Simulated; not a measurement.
# EuAgS2 (R-3m): single point with PBE

Aim: the single point of EuAgS2 with PBE.

All numbers are computed with an electronic-structure code; they aren't measurements. Logs are shortened: lines on timing, memory, paths and dates and some standing lists are left out, and cuts for length are marked.

### 1 The structure

The structure is trigonal, space group R-3m (No. 166). The conventional cell has a = 4.048 Å, b = 4.048 Å, c = 22.042 Å, α = 90.00°, β = 90.00°, γ = 120.00°. Ag (site symmetry -3m) is surrounded by 6 S at 3.21 Å. Around Eu (site symmetry -3m) lie 6 S at 2.76 Å. S (site symmetry 3m) is surrounded by 3 Eu at 2.76 Å.

The cell comes from a database or a generator and needn't be the stable form of this composition.

### 2 Single point, PBE, collinear spin, ferromagnetic start

File input.yaml:

```yaml
crystal:
  lattice:
    - [2.02389122, 1.16849414, 7.34749743]
    - [-2.02389122, 1.16849414, 7.34749743]
    - [0.0, -2.33698828, 7.34749743]
  atoms:
    - { symbol: Ag, position: [0.5, 0.5, 0.5] }
    - { symbol: Eu, position: [0.0, 0.0, 0.0], spin: 8.5 }
    - { symbol: S, position: [0.2667, 0.2667, 0.2667] }
    - { symbol: S, position: [0.7333, 0.7333, 0.7333] }
hamiltonian:
  xc: pbe
  pseudopotentials: { kind: paw }
magnetization:
  spin_polarized: true
kpoints:
  mp_grid: { grid: [8, 8, 8] }
scf:
  occupations: { method: fermi_dirac, width: 0.05 }
output:
  forces: true
  stress: true
  eigenvalues: true
```

Potentials or basis: built-in PAW.

Run with:

```console
dft run input.yaml --threads 2 --pin off --max-ram 5120MiB --backend cpu --events-out ev --progress --plain --runs-dir out
```

Log:

```text
Warning: where an SCF of this run starts from atoms to list the orders of its open shells, Eu (site 1, from 0) starts with 6.32 μB on its 4f shell and 0.68 μB on its 5d shell, in the place of the 8.50 μB that the deck gives it: its open shells can hold no more by Hund's first rule. To start from spheres of the given moment, type scf.initial_density.shell_occupations: []
Warning: RAYON_NUM_THREADS=2 ignored (pool sized by the plan → 2); use --threads N
basis.fft_grid_basis auto: the FFT boxes are laid along the combinations [[1, 0, -1], [0, 1, -1], [0, 0, 1]] of the cell's own vectors, 4.048, 4.048 and 7.710 Å long. The dense box has 30×30×54 points. Along the cell's own vectors, as sized, it would have 54×54×54, 3.24 times as many. Of the 12 symmetry operations that the crystal satisfies within crystal.symmetry.tolerance (time reversal apart; of a slab, those that keep its plane) the dense box along the cell's own vectors carries 12, and the one as laid loses 8 of those. basis.fft_grid_basis: typed keeps the cell's own vectors: state it where this run's energies or levels are differenced outside the engine with another run's, or held beside a run that keeps those vectors.
Engine: dft, x86_64-unknown-linux-gnu
Pseudopotentials: kind: paw
Pseudopotential: Ag, paw, valence charge 19, recommended cutoff 420 eV (normal), Ag.paw
Pseudopotential: Eu, paw, valence charge 17, recommended cutoff 420 eV (normal), Eu.paw
Pseudopotential: S, paw, valence charge 6, recommended cutoff 420 eV (normal), S.paw
Functional definition: PBE
  parameter kappa = 0.804
  parameter beta = 0.06672455060314922
  exchange = pbe_x(kappa = kappa, mu = beta*pi^2/3)
  correlation = pbe_c(beta = beta)
Crystal: 4 atoms, lattice volume = 104.257 Å³
Basis set: ecut = 420 eV, 2029 PW (Γ), FFT grids on a1−a3, a2−a3, a3, exchange–correlation on 60×60×108 points (8 copies of the dense FFT grid, shifted against one another)
Bands: 34, of which v1, the nominal top of the filled ones, is band 24 counted from 1 (23 counted from 0)
Symmetry: 12 space group operations
Space group: R-3m (ITA 166), of the structure as read, at distance tolerance 4.7e-5 Å
Magnetic group: BNS 166.97 (UNI 1327), of the structure as read, at distance tolerance 4.7e-5 Å
k-points: 65 of 512
Non-local potential: Ag, projectors of the file, l = 0: 3, l = 1: 2, l = 2: 2, l = 3: 1
Non-local potential: Eu, projectors of the file, l = 0: 3, l = 1: 2, l = 2: 2, l = 3: 3
Non-local potential: S, projectors of the file, l = 0: 2, l = 1: 2, l = 2: 2
PAW form: soft (Blöchl's): semilocal exchange-correlation on the pseudo side does not see the compensation charge
PAW one-centre angular grid: Ag, 590 points (default); XC on 64 Gauss nodes
PAW one-centre angular grid: Eu, 590 points (default); XC on 64 Gauss nodes
PAW one-centre angular grid: S, 110 points (default); XC on 64 Gauss nodes
Initial density: superposition of atomic densities (chi_scale 0.1, normalization cell, long waves kept (reshape's long-wave potential 0.34 eV rms))
Starting moments: Σ|m| = 8.5 μB on 1 of 4 sites
Initial wavefunctions: pseudopotential atomic-orbital guess
Functional: x = pbe(κ = 0.804, μ = 0.2195149727645171), c = pbe(β = 0.06672455060314922)
SCF iter   1: F=—  HF=-18165.051529 eV  |F-HF|=—  |Δ(HF+E_count)|=         —  Δρ=2.42e-2 (↑2.42e-2 ↓2.30e-2)  dr2=2.89e0  dr2_m=1.11e-1  M=6.000 μB ∫|m|=6.508 μB  β_m=0.30  ethr=3.10e-3  ⟨swp⟩=6.0  Hψ=16596  notcnv=0
Mixer restart at iter 1: flushing history
preconditioner: auto → Kerker (q_TF=auto, 2.397 Å⁻¹)  [metal: Δε(μ)=0.007 eV  Ē_g=9.804 eV  σ=0.050 eV  W_gap=0.04  n_scr=28 (ndim 8)  ℏωp=22.4 eV  f_vac=0.006  D(μ)=6.61/eV (n_scr^D=66)]
spin=Collinear: Kerker preconditioning applied to the charge; magnetization (m = ρ↑ − ρ↓) channel mixes plain (no charge-response kernel on spin).
SCF iter   2: F=—  HF=-18164.736024 eV  |F-HF|=—  |Δ(HF+E_count)|=   3.16e-1  Δρ=1.63e-2 (↑1.42e-2 ↓1.63e-2)  dr2=1.22e0  dr2_m=5.90e-2  M=6.000 μB ∫|m|=6.583 μB  β_m=0.52  ethr=3.10e-3  ⟨swp⟩=2.9  Hψ=7083  notcnv=0  defer=258
SCF iter   3: F=—  HF=-18164.536828 eV  |F-HF|=—  |Δ(HF+E_count)|=   1.99e-1  Δρ=5.11e-3 (↑4.60e-3 ↓5.11e-3)  dr2=9.08e-2  dr2_m=6.01e-3  M=6.000 μB ∫|m|=6.682 μB  β_m=0.58  ethr=2.54e-3  ⟨swp⟩=3.4  Hψ=8145  notcnv=0  defer=260
SCF iter   4: F=—  HF=-18164.555711 eV  |F-HF|=—  |Δ(HF+E_count)|=         —  Δρ=4.81e-3 (↑4.81e-3 ↓2.09e-3)  dr2=2.88e-2  dr2_m=5.19e-3  M=6.000 μB ∫|m|=6.751 μB  β_m=0.58  ethr=1.89e-4  ⟨swp⟩=3.0  Hψ=7395  notcnv=0  defer=260
Mixer restart at iter 4: flushing history
SCF iter   5: F=—  HF=-18164.595232 eV  |F-HF|=—  |Δ(HF+E_count)|=   3.95e-2  Δρ=3.10e-3 (↑3.10e-3 ↓1.24e-3)  dr2=1.48e-2  dr2_m=1.92e-3  M=6.000 μB ∫|m|=6.782 μB  β_m=0.79  ethr=6.00e-5  ⟨swp⟩=2.0  Hψ=7468  notcnv=0  defer=260
SCF iter   6: F=—  HF=-18164.634053 eV  |F-HF|=—  |Δ(HF+E_count)|=   3.88e-2  Δρ=2.55e-3 (↑2.55e-3 ↓4.83e-4)  dr2=1.34e-2  dr2_m=1.18e-3  M=6.000 μB ∫|m|=6.859 μB  β_m=0.81  ethr=3.08e-5  ⟨swp⟩=2.2  Hψ=8089  notcnv=0  defer=260
SCF iter   7: F=—  HF=-18164.637045 eV  |F-HF|=—  |Δ(HF+E_count)|=   2.99e-3  Δρ=7.42e-4 (↑7.42e-4 ↓5.79e-4)  dr2=2.10e-3  dr2_m=9.06e-5  M=6.000 μB ∫|m|=6.876 μB  β_m=0.91  ethr=2.80e-5  ⟨swp⟩=2.8  Hψ=8538  notcnv=0  defer=261
SCF iter   8: F=—  HF=-18164.637363 eV  |F-HF|=—  |Δ(HF+E_count)|=   3.19e-4  Δρ=1.88e-4 (↑1.88e-4 ↓1.68e-4)  dr2=4.12e-4  dr2_m=1.07e-6  M=6.000 μB ∫|m|=6.870 μB  β_m=0.95  ethr=4.37e-6  ⟨swp⟩=2.0  Hψ=6106  notcnv=0  defer=261
SCF iter   9: F=—  HF=-18164.637331 eV  |F-HF|=—  |Δ(HF+E_count)|=   3.19e-5  Δρ=1.20e-4 (↑1.20e-4 ↓3.86e-5)  dr2=1.93e-5  dr2_m=3.76e-6  M=6.000 μB ∫|m|=6.868 μB  β_m=0.98  ethr=8.58e-7  ⟨swp⟩=2.2  Hψ=6912  notcnv=0  defer=261
SCF iter  10: F=—  HF=-18164.639479 eV  |F-HF|=—  |Δ(HF+E_count)|=   2.15e-3  Δρ=1.85e-5 (↑1.85e-5 ↓1.63e-5)  dr2=2.17e-6  dr2_m=1.56e-8  M=6.000 μB ∫|m|=6.867 μB  β_m=0.99  ethr=4.01e-8  ⟨swp⟩=2.0  Hψ=7058  notcnv=0  defer=261
SCF iter  11: F=—  HF=-18164.639481 eV  |F-HF|=—  |Δ(HF+E_count)|=   1.21e-6  Δρ=1.06e-5 (↑1.06e-5 ↓1.02e-5)  dr2=6.20e-7  dr2_m=4.17e-10  M=6.000 μB ∫|m|=6.867 μB  β_m=0.89  ethr=4.52e-9  ⟨swp⟩=2.0  Hψ=7392  notcnv=0  defer=261
SCF iter  12: F=—  HF=-18164.639481 eV  |F-HF|=—  |Δ(HF+E_count)|=   1.11e-7  Δρ=5.50e-6 (↑5.50e-6 ↓3.57e-6)  dr2=2.00e-7  dr2_m=4.82e-9  M=6.000 μB ∫|m|=6.867 μB  β_m=0.94  ethr=1.29e-9  ⟨swp⟩=2.0  Hψ=6806  notcnv=0  defer=261
SCF iter  13: F=—  HF=-18164.639481 eV  |F-HF|=—  |Δ(HF+E_count)|=   2.74e-8  Δρ=2.49e-6 (↑2.49e-6 ↓1.22e-6)  dr2=2.66e-8  dr2_m=1.03e-9  M=6.000 μB ∫|m|=6.867 μB  β_m=0.97  ethr=2.08e-10  ⟨swp⟩=10.9  Hψ=17044  notcnv=0
SCF iter  14: F=-18164.639481 eV  HF=-18164.639481 eV  |F-HF|=2.99e-8  |Δ(HF+E_count)|=   1.48e-8  Δρ=4.75e-6 (↑4.75e-6 ↓5.81e-7)  dr2=3.30e-8  dr2_m=4.82e-9  M=6.000 μB ∫|m|=6.867 μB  ethr=5.54e-11  ⟨swp⟩=2.0  Hψ=12582  notcnv=0
SCF 1 converged in 14 iterations: F = -18164.639481 eV  dr2 = 3.30e-8
SCF converged after 14 iterations
Magnetization: 6.0000 μB (27.0000 up, 21.0000 down)
Absolute magnetization: 6.8663 μB (∫|ρ↑−ρ↓|, with the PAW one-centre terms)
Spin contamination: 0.2973 ħ² per cell (⟨S²⟩ above its minimum at these occupations)
Per-site moments (μB) at R_I (Å): [(-0.02073103303639872, 1.3253688916507365), (6.294180236672435, 1.1385884803896391), (-0.17495958643101547, 1.1385884803896396), (-0.17495958643101614, 1.1385884803896391)]
Free energy (F): -18164.639481 eV
Harris-Foulkes:  -18164.639481 eV  (|F-HF|=2.99e-8)
Internal energy: -18164.607835 eV  (E = F + TS)
E sigma→0 (E₀):  -18164.623658 eV
Entropy (-TS):   -0.031646 eV (-7.911 meV/atom)
Fermi energy:    7.279668 eV
--- Per-component energies (eV) ---
  E_band       = -438.990679
  E_kinetic    = 1102.643724
  E_local      = -5611.888482  (includes V_loc(G=0)·N_el)
  E_nonlocal   = 588.566479
  E_hartree    = 2364.125606
  E_xc         = -559.730603
  E_vxc        = -616.519639  (∫ρ·V_xc dr)
  E_paw        = -11480.445844  (= ΣΔE_a)
  E_vpaw       = -630.037353  (= ΣTr[D̂ρ^β])
  E_aug_tail   = 0.000317  (compensation charges beyond the density's cutoff)
  E_ewald      = -4567.879032
  E_smearing   = -0.031646  (= −TS)
  E_closure    = 0.000000  (closes the sum)
  Σ components = -18164.639481   (vs F -18164.639481, Δ=0.00e0)
--- Forces (eV/Å), atoms counted from 1 ---
  atom   1  Ag     0.00000000     0.00000000     0.00000000
  atom   2  Eu     0.00000000    -0.00000000    -0.00000000
  atom   3  S     -0.00000000    -0.00000000    -1.10771941
  atom   4  S      0.00000000     0.00000000     1.10771941
  max |Σ_I F_I| component: 2.31e-18 eV/Å
--- Stress (GPa, compression-positive) ---
        0.622549       0.000000      -0.000000
        0.000000       0.622549       0.000000
       -0.000000      -0.000000      -5.167408
  P = ⅓ Tr σ = -1.3074 GPa (-13.074 kbar)
--- Band table (eV; the first three rows and the last of 130) ---
  k-point 0 ↑: bands = ["-82.9684", "-46.5030", "-46.5030", "-46.4773", "-33.4447", "-12.1778", "-11.9788", "-11.9788", "-4.4353", "-3.5128", "3.5349", "4.3676", "4.3676", "4.5418", "4.6168", "4.6168", "5.5483", "5.5483", "5.8184", "6.1403", "6.1403", "6.8089", "6.8176", "6.8176", "6.8508", "7.5496", "7.7602", "7.7602", "8.3953", "10.9597", "10.9597", "11.5271", "12.5408", "13.7066"]
  k-point 1 ↑: bands = ["-82.9684", "-46.5032", "-46.5030", "-46.4772", "-33.4425", "-12.1625", "-12.0369", "-11.9893", "-4.3094", "-3.5600", "3.7154", "4.3902", "4.4019", "4.5550", "4.5797", "4.6098", "5.1094", "5.5740", "5.8681", "6.1420", "6.1838", "6.8058", "6.8191", "6.8280", "6.8578", "7.3257", "7.6229", "7.6230", "8.8637", "10.8354", "11.2725", "11.7694", "12.2502", "13.5836"]
  k-point 2 ↑: bands = ["-82.9684", "-46.5036", "-46.5032", "-46.4772", "-33.4372", "-12.1763", "-12.1207", "-12.0146", "-4.0270", "-3.6447", "4.0348", "4.3094", "4.4565", "4.4939", "4.5566", "4.6271", "4.9945", "5.3885", "5.5939", "6.1561", "6.3275", "6.7828", "6.8283", "6.8526", "6.8739", "7.0135", "7.4241", "7.5470", "9.2692", "10.4962", "11.9467", "12.2193", "12.5960", "13.5302"]
  k-point 64 ↓: bands = ["-82.9869", "-46.5212", "-46.5212", "-46.4963", "-30.6080", "-10.1903", "-9.8800", "-9.8800", "-4.5123", "-3.6353", "4.2729", "4.3995", "4.4170", "4.4170", "4.6161", "4.6161", "4.8890", "5.3232", "5.3232", "6.8648", "6.8648", "9.6662", "11.2513", "11.4134", "11.4134", "11.4595", "11.4994", "11.5387", "11.5782", "11.5782", "11.5868", "11.5868", "12.9458", "13.7788"]
```

Run time: 26 s. Hardware: 2 threads of Intel Xeon at 2.70GHz, shared host; peak memory 0.69 GiB.

Results:

```
Free energy            : -18164.6395 eV
Pressure               : -1.3 GPa
Largest force          : 1.108 eV/Å
Band gap on the k mesh : none (metal or under the smearing width)
Net moment             : 6.00 μB per cell
Absolute moment        : 6.87 μB per cell
Site moments           : Ag -0.02; Eu +6.29; S -0.17 μB
```

Forces on the atoms (eV/Å):
```
Ag   0.000  0.000  0.000
Eu   0.000  0.000  0.000
S    0.000  0.000 -1.108
S    0.000  0.000  1.108
```

Levels at points of the mesh, in eV from the Fermi level:
Spin up:
| k point | band 24 | band 25 | band 26 | band 27 | band 28 | band 29 | band 30 | band 31 |
| --- | --- | --- | --- | --- | --- | --- | --- | --- |
| (0.00, 0.00, 0.00) | -0.46 | -0.43 | 0.27 | 0.48 | 0.48 | 1.12 | 3.68 | 3.68 |
| (0.00, 0.00, -0.50) | -0.43 | -0.42 | -0.36 | -0.13 | 0.11 | 2.80 | 3.11 | 4.43 |
| (0.00, -0.50, -0.50) | -0.44 | -0.43 | -0.37 | -0.06 | -0.02 | 1.98 | 3.07 | 3.97 |
| (-0.50, -0.50, -0.50) | -0.46 | -0.44 | -0.19 | 0.58 | 0.58 | 2.76 | 3.65 | 3.65 |
Spin down:
```
              k point  band 17  band 18  band 19  band 20  band 21  band 22  band 23  band 24  band 25  band 26
   (0.00, 0.00, 0.00)    -1.72    -1.72    -1.19    -0.60    -0.60     1.16     3.93     4.13     4.13     4.20
  (0.00, 0.00, -0.50)    -2.08    -1.81    -1.75    -0.89    -0.70     2.85     3.24     3.87     3.94     4.04
 (0.00, -0.50, -0.50)    -2.19    -1.40    -1.36    -1.07    -0.98     2.11     3.41     3.53     3.82     3.93
(-0.50, -0.50, -0.50)    -2.39    -1.96    -1.96    -0.41    -0.41     2.39     3.97     4.13     4.13     4.18
```

Caveat: spin-orbit coupling is left out, which moves the levels of the heavy elements; a cell with one magnetic atom can't hold antiferromagnetic order, which such compounds often take; without U or exact exchange the f levels are misplaced, which can close gaps and shift moments and volumes; forces of over 1 eV/Å show positions far from the minimum, so gaps and moduli don't describe the material at rest.
